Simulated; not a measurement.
# BiSb3O2: what a guessed cell relaxes into, part 3 of 3

The task: take a trial cell of BiSb3O2 to zero force and stress.

DFT PBE, scalar-relativistic, plane waves, PAW. Earlier steps stand in the parts before.

## (4) Full relaxation

The end of the coarse run is made exact in the group found at a tolerance of 0.06 Å and reduced to its primitive cell.

Input file input.yaml:

```yaml
crystal:
  lattice:
    - [0.0, 6.0974671837, 6.0974671837]
    - [6.0974671837, 0.0, 6.0974671837]
    - [6.0974671837, 6.0974671837, 0.0]
  atoms:
    - { symbol: Sb, position: [0.625, 0.625, 0.625] }
    - { symbol: Sb, position: [0.625, 0.625, 0.125] }
    - { symbol: Sb, position: [0.625, 0.125, 0.625] }
    - { symbol: Sb, position: [0.125, 0.625, 0.625] }
    - { symbol: Sb, position: [0.0, 0.0, 0.0] }
    - { symbol: Sb, position: [0.25, 0.25, 0.25] }
    - { symbol: Bi, position: [0.5, 0.5, 0.5] }
    - { symbol: Bi, position: [0.75, 0.75, 0.75] }
    - { symbol: O, position: [0.125, 0.125, 0.125] }
    - { symbol: O, position: [0.125, 0.125, 0.625] }
    - { symbol: O, position: [0.125, 0.625, 0.125] }
    - { symbol: O, position: [0.625, 0.125, 0.125] }
basis:
  ecutwfc: 420
kpoints:
  mp_grid: { grid: [6, 6, 6] }
hamiltonian:
  xc: pbe
scf:
  occupations: { method: gaussian, width: 0.1 }
output:
  forces: true
  stress: true
  eigenvalues: true
relax:
  adjacent_minimum: "off"
  f_tol: 0.01
  max_steps: 80
  cell: { stress_tol: 0.05 }
```

Run with:

```console
dft run input.yaml --threads 1 --pin off --max-ram 2560MiB --backend cpu --events-out ev --progress --plain --runs-dir out
```

Standard output (excerpt; [...] marks lines left out):

```text
Warning: RAYON_NUM_THREADS=1 ignored (pool sized by the plan → 1); use --threads N
[...]
Pseudopotentials: kind: paw
Pseudopotential: Sb, paw, valence charge 15, recommended cutoff 420 eV (normal), Sb.paw
Pseudopotential: Bi, paw, valence charge 15, recommended cutoff 420 eV (normal), Bi.paw
Pseudopotential: O, paw, valence charge 6, recommended cutoff 420 eV (normal), O.paw
Functional definition: PBE
[...]
Crystal: 12 atoms, lattice volume = 453.397 Å³
[...]
    - { symbol: Sb, position: [0.12499999999999989, 0.625, 0.625] }
    - { symbol: Sb, position: [0.0, 0.0, 0.0] }
    - { symbol: Sb, position: [0.25, 0.25, 0.25] }
    - { symbol: Bi, position: [0.5, 0.5, 0.5] }
    - { symbol: Bi, position: [0.7499999999999999, 0.7499999999999999, 0.7499999999999999] }
    - { symbol: O, position: [0.125, 0.125, 0.125] }
    - { symbol: O, position: [0.125, 0.125, 0.6249999999999999] }
    - { symbol: O, position: [0.125, 0.6249999999999999, 0.125] }
    - { symbol: O, position: [0.6249999999999999, 0.125, 0.125] }
```

It took 70 s on 1 thread of Intel Xeon Platinum 8488C (Sapphire Rapids), shared host; peak memory 1 GiB.

Relaxation path:

```
step  energy from step 1 (eV/cell)  largest force component (eV/Å)  pressure (GPa)  volume (Å³)
   1                        0.0000                          0.0000            0.00       453.40
   2                        0.0000                          0.0000            0.00       453.40
```

Step 1 is the start. Step 2 repeats the geometry before it on a plane-wave basis chosen anew for that cell, so its energy need not be comparable with the rows above.

|  | before | after | change |
| --- | --- | --- | --- |
| a (Å) | 8.623 | 8.623 | 0.0 % |
| b (Å) | 8.623 | 8.623 | 0.0 % |
| c (Å) | 8.623 | 8.623 | 0.0 % |
| volume (Å³/atom) | 37.78 | 37.78 | 0.0 % |
| shortest distance (Å) | 2.640 | 2.640 | 0.0 % |
| space group (0.01 Å) | Fd-3m | Fd-3m | same |

Forces and stress were held to the start's 48 operations: a distortion of lower symmetry was not tested.

## (5) Summary of results

The summary covers parts 1 to 3. Changes of volume or cell count from the first structure of part 1.

```
                                                              quantity                                                                         value
                                symmetry at the end (tolerance 0.05 Å)                                                   space group Fd-3m (No. 227)
                                                     conventional cell  a = 12.195 Å, b = 12.195 Å, c = 12.195 Å, α = 90.00°, β = 90.00°, γ = 90.00°
                                                                volume                                                                 37.78 Å³/atom
energy over the elements (uncorrected; H, N, O, F and Cl as molecules)                                                                 +1.16 eV/atom
                                                       gap on the mesh                                                                  none (metal)
```

**Reading.** The space group Fd-3m (No. 227) is kept, and the volume per atom grows by 43.2 % from the first guess. With a positive formation energy it can't be a ground state. No finished test with a distortion of lower symmetry is shown, so the end may be a saddle point. The runs treat Bi, Sb without spin-orbit coupling.
